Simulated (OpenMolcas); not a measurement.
# C2Cl4F2 (1,1,1,2-Tetrachloro-2,2-difluoroethane): a chain of runs

We compute the energy (singlet C2Cl4F2, HF/ANO-XS-MB), then the vertical excitations (singlet C2Cl4F2, CASSCF(10,10)/ANO-XS-VDZ), then the excited states (singlet C2Cl4F2, CASPT2(10,10)/ANO-XS-VDZ), then a single-point energy (triplet C2Cl4F2, CASPT2(10,10)/ANO-XS-VDZ) of C2Cl4F2. 

The calculation is run with OpenMolcas 26.06.

### 1 The system as given

The species is C2Cl4F2 (8 atoms), meant as a singlet with charge 0. As SMILES, `FC(F)(Cl)C(Cl)(Cl)Cl`. Geometry: relaxed at GFN2-xTB.

Bond lengths: F1–C2 1.338 Å, C2–F3 1.338 Å, C2–Cl4 1.776 Å, C2–C5 1.538 Å, C5–Cl6 1.774 Å, C5–Cl7 1.767 Å, C5–Cl8 1.767 Å. Some angles: F1–C2–F3 106.4°, F1–C2–Cl4 109.1°, F1–C2–C5 110.7°, F3–C2–Cl4 109.1°, F3–C2–C5 110.7°, Cl4–C2–C5 110.8°, C2–C5–Cl6 108.8°, C2–C5–Cl7 108.9°, C2–C5–Cl8 108.8°, Cl6–C5–Cl7 110.0°.

### 2 The energy at HF/ANO-XS-MB (DKH2) (run 1)

step1.inp reads:

```
&GATEWAY
Coord
8
angstrom
F        1.746740      -0.357100       0.175480
C        0.617330      -0.072840      -0.483400
F        0.855140       1.047660      -1.175070
Cl       0.259040      -1.390750      -1.618050
C       -0.547410       0.133200       0.499700
Cl      -0.133680       1.457630       1.604950
Cl      -2.002120       0.542140      -0.415890
Cl      -0.795040      -1.359950       1.412270
Basis=ANO-XS-MB
Group=NoSym
&SEWARD
Relativistic=R02E00
&SCF
PrOrbitals=1 1
```

The run is started by

```
$ export MOLCAS_MEM=1860
$ pymolcas step1.inp > step1.log
```

What it wrote:

```text
--- Start Module: gateway ---
[...]
--- Stop Module: gateway /rc=_RC_ALL_IS_WELL_ ---
--- Start Module: seward ---
[...]
      Basis functions           56
--- Stop Module: seward /rc=_RC_ALL_IS_WELL_ ---
[...]
--- Start Module: scf ---
[...]
       Convergence after  11 Iterations
[...]
::    Total SCF energy                              -2117.7242158710
[...]
      Total spin, S                                     0.0000000000
[...]
      Total electronic charge=   98.000000
      Total            charge=   -0.000000
[...]
      Dipole Moment (debye):
      Origin of the operator (angstrom)=   -0.2138   -0.0615    0.0772
                   X= -1.1491E+00               Y= -5.1057E-01               Z=  2.2605E-01           Total=  1.2776E+00
      Quadrupole Moment (debye*angstrom):
[...]
--- Stop Module: scf /rc=_RC_ALL_IS_WELL_ ---
[...]
```

Run time: 2.5 s. Hardware: 1 thread of Arm Neoverse V2, shared host; peak memory 0.39 GiB.

### 3 The vertical excitations at CASSCF(10,10)/ANO-XS-VDZ (DKH2, RICD fitting, 3 states averaged) (run 2)

step2.input reads:

```
* C2Cl4F2 CASSCF

&GATEWAY
 Coord
 8
 angstrom
 F        1.746740      -0.357100       0.175480
 C        0.617330      -0.072840      -0.483400
 F        0.855140       1.047660      -1.175070
 Cl       0.259040      -1.390750      -1.618050
 C       -0.547410       0.133200       0.499700
 Cl      -0.133680       1.457630       1.604950
 Cl      -2.002120       0.542140      -0.415890
 Cl      -0.795040      -1.359950       1.412270
 Basis = ANO-XS-MB
 Group = NoSym

&SEWARD
 Relativistic = R02E00

&RASSCF
 FileOrb = $CurrDir/step1.ScfOrb
 Spin = 1
 Nactel = 10 0 0
 Inactive = 44
 Ras2 = 10
 CIRoot = 3 3 1
 OrbListing = Nothing
>>> COPY $Project.RunFile RUNFIL1
>>> COPY $Project.RasOrb INPORB

&GATEWAY
 Coord
 8
 angstrom
 F        1.746740      -0.357100       0.175480
 C        0.617330      -0.072840      -0.483400
 F        0.855140       1.047660      -1.175070
 Cl       0.259040      -1.390750      -1.618050
 C       -0.547410       0.133200       0.499700
 Cl      -0.133680       1.457630       1.604950
 Cl      -2.002120       0.542140      -0.415890
 Cl      -0.795040      -1.359950       1.412270
 Basis = ANO-XS-VDZ
 Group = NoSym
 RICD

&SEWARD
 Relativistic = R02E00
>>> COPY $Project.RunFile RUNFIL2

&EXPBAS

&RASSCF
 FileOrb = $Project.ExpOrb
 Spin = 1
 Nactel = 10 0 0
 Inactive = 44
 Ras2 = 10
 CIRoot = 3 3 1
 OrbListing = Nothing
 OrbAppear = Compact
```

The run is started by

```
$ export MOLCAS_MEM=1860
$ pymolcas step2.input > step2.log
```

What it wrote (excerpt; [...] marks lines left out):

```text
--- Start Module: gateway ---
[...]
      Basis functions           56
[...]
      Number of active orbitals                 10
[...]
      Spin quantum number                      0.0
[...]
      Active orbitals                           10
[...]
      Number of CSFs                         19404
[...]
      Number of root(s) required                 3
[...]
      Convergence after 46 iterations
[...]
      Natural orbitals and occupation numbers for root  1
      sym 1:   1.961174   1.968257   1.996830   1.959908   1.997294   0.037241   0.040790   0.036698   0.000266   0.001541
      Natural orbitals and occupation numbers for root  2
      sym 1:   1.961800   1.979303   1.806288   1.966534   1.189969   0.217898   0.834379   0.038847   0.003246   0.001735
      Natural orbitals and occupation numbers for root  3
      sym 1:   1.964465   1.976661   1.739467   1.960739   1.257399   0.764132   0.293050   0.038353   0.003267   0.002467
      ************************************************************************************************************************
      *                                                    Final results                                                     *
[...]
::    RASSCF root number  1 Total energy:  -2117.79344575
::    RASSCF root number  2 Total energy:  -2117.53272028
::    RASSCF root number  3 Total energy:  -2117.52127755
[...]
      Basis functions           88
[...]
      Convergence after 27 iterations
[...]
      Natural orbitals and occupation numbers for root  1
      sym 1:   1.960604   1.967329   1.996778   1.957867   1.996410   0.038107   0.042008   0.036307   0.002018   0.002573
      Natural orbitals and occupation numbers for root  2
      sym 1:   1.961901   1.975366   1.772357   1.965565   1.222690   0.246120   0.807321   0.036709   0.004653   0.007317
      Natural orbitals and occupation numbers for root  3
      sym 1:   1.964230   1.971566   1.677895   1.960060   1.317461   0.707442   0.351666   0.036648   0.008030   0.005002
      ************************************************************************************************************************
      *                                                    Final results                                                     *
[...]
::    RASSCF root number  1 Total energy:  -2118.18189687
::    RASSCF root number  2 Total energy:  -2117.90772790
::    RASSCF root number  3 Total energy:  -2117.89433812
[...]
```

It took 49 s on 1 thread of Arm Neoverse V2, shared host; peak memory 0.39 GiB.

The roots found:

```csv
excited state,energy (eV)
1,7.461
2,7.825
```

Run 3 isn't shown in full; the table further down has it.

### 4 The triplet: the energy at CASPT2(10,10)/ANO-XS-VDZ (DKH2, RICD fitting, ipea shift 0.25 Eh, pt2 variant SS) (run 4)

step4.inp reads:

```
* C2Cl4F2 CASPT2
&GATEWAY
Coord
8
angstrom
F        1.746740      -0.357100       0.175480
C        0.617330      -0.072840      -0.483400
F        0.855140       1.047660      -1.175070
Cl       0.259040      -1.390750      -1.618050
C       -0.547410       0.133200       0.499700
Cl      -0.133680       1.457630       1.604950
Cl      -2.002120       0.542140      -0.415890
Cl      -0.795040      -1.359950       1.412270
Basis=ANO-XS-VDZ
Group=NoSym
RICD
&SEWARD
Relativistic=R02E00
&RASSCF
FileOrb=$CurrDir/step2.RasOrb
Spin=3
Nactel=10 0 0
Inactive=44
Ras2=10
OrbListing=Nothing
OrbAppear=Compact
&CASPT2
Imaginary=0.2
&RASSI
NrOfJobIphs=1 all
IphNames
JOBMIX
EJob
```

The run is started by

```
$ export MOLCAS_MEM=1860
$ pymolcas step4.inp > step4.log
```

What it wrote:

```text
--- Start Module: gateway ---
[...]
--- Stop Module: gateway /rc=_RC_ALL_IS_WELL_ ---
[...]
      Basis functions           88
[...]
      Number of active orbitals                 10
[...]
      Spin quantum number                      1.0
[...]
      Active orbitals                           10
[...]
      Number of CSFs                         29700
[...]
      Number of root(s) required                 1
[...]
      Convergence after 46 iterations
[...]
      printout of CI-coefficients larger than  0.05 for root  1
      energy=   -2117.937781
      conf/sym  1111111111     Coeff  Weight
             2  2222u0u000   0.96992 0.94075
            11  22u22u0000   0.07860 0.00618
           984  2022u0u200  -0.07358 0.00541
          1026  ud22u2u000  -0.05458 0.00298
          1034  ud22u0u200  -0.06568 0.00431
          1076  0222u2u000   0.07038 0.00495
      Natural orbitals and occupation numbers for root  1
      sym 1:   1.962192   1.966105   1.982891   1.988816   1.012511   0.046046   0.991490   0.036112   0.004919   0.008918
      ************************************************************************************************************************
      *                                                    Final results                                                     *
[...]
::    RASSCF root number  1 Total energy:  -2117.93778115
[...]
      Total electronic charge=   98.000000
      Total            charge=   -0.000000
[...]
      Dipole Moment (debye):
      Origin of the operator (angstrom)=   -0.2138   -0.0615    0.0772
                   X= -4.2325E-01               Y=  1.2843E+00               Z=  1.8487E+00           Total=  2.2905E+00
      Quadrupole Moment (debye*angstrom):
[...]
--- Start Module: caspt2 ---
[...]
      E2 (Variational):          -0.5095744963
      Total energy:           -2118.4473556421
[...]
      Reference weight:           0.85746
[...]
::    CASPT2 Root  1     Total energy:  -2118.44735564
[...]
--- Stop Module: caspt2 /rc=_RC_ALL_IS_WELL_ ---
[...]
--- Start Module: rassi ---
[...]
 ###    WARNING: EJOB used when HEFF is available, possible                  ###
 ###    extra interaction between states is ignored!                         ###
 ###############################################################################
[...]
::    RASSI State    1     Total energy:   -2118.44735564205394
[...]
  SPIN-FREE ENERGIES:
  (Shifted by EMIN (a.u.) =      -2118.4473556421)
 SF State       Relative EMIN(au)   Rel lowest level(eV)    D:o, cm**(-1)
     1             0.0000000000        0.0000000000              0.0000
[...]
--- Stop Module: rassi /rc=_RC_ALL_IS_WELL_ ---
[...]
```

Run time: 30 s. Hardware: 1 thread of Arm Neoverse V2, shared host; peak memory 0.083 GiB.

### 5 All runs side by side

```csv
run,level,integral approximation,task,partner,energy (Eh),dipole moment (D) of the reference,wall time
1,HF/ANO-XS-MB (DKH2),none,energy,base,-2117.724216,1.28,2.5 s
2,"CASSCF(10,10)/ANO-XS-VDZ (DKH2, RICD fitting, 3 states averaged)",RICD,excited,base,-2118.181897,1.23,49 s
3,"CASPT2(10,10)/ANO-XS-VDZ (DKH2, RICD fitting, ipea shift 0.25 Eh, pt2 variant MS, 3 states averaged)",RICD,excited,base,-2118.699040,1.23,43 s
4,"CASPT2(10,10)/ANO-XS-VDZ (DKH2, RICD fitting, ipea shift 0.25 Eh, pt2 variant SS)",RICD,energy,triplet,-2118.447356,2.29,30 s
```

### 6 Summary of results

| quantity | value |
| --- | --- |
| triplet: total energy | -2118.44736 Eh |
| triplet: dipole moment (CASSCF density) | 2.29 D |

What this shows: In run 1 the basis is minimal, so the values are rough. All runs together took 2.1 min, the longest 49 s.
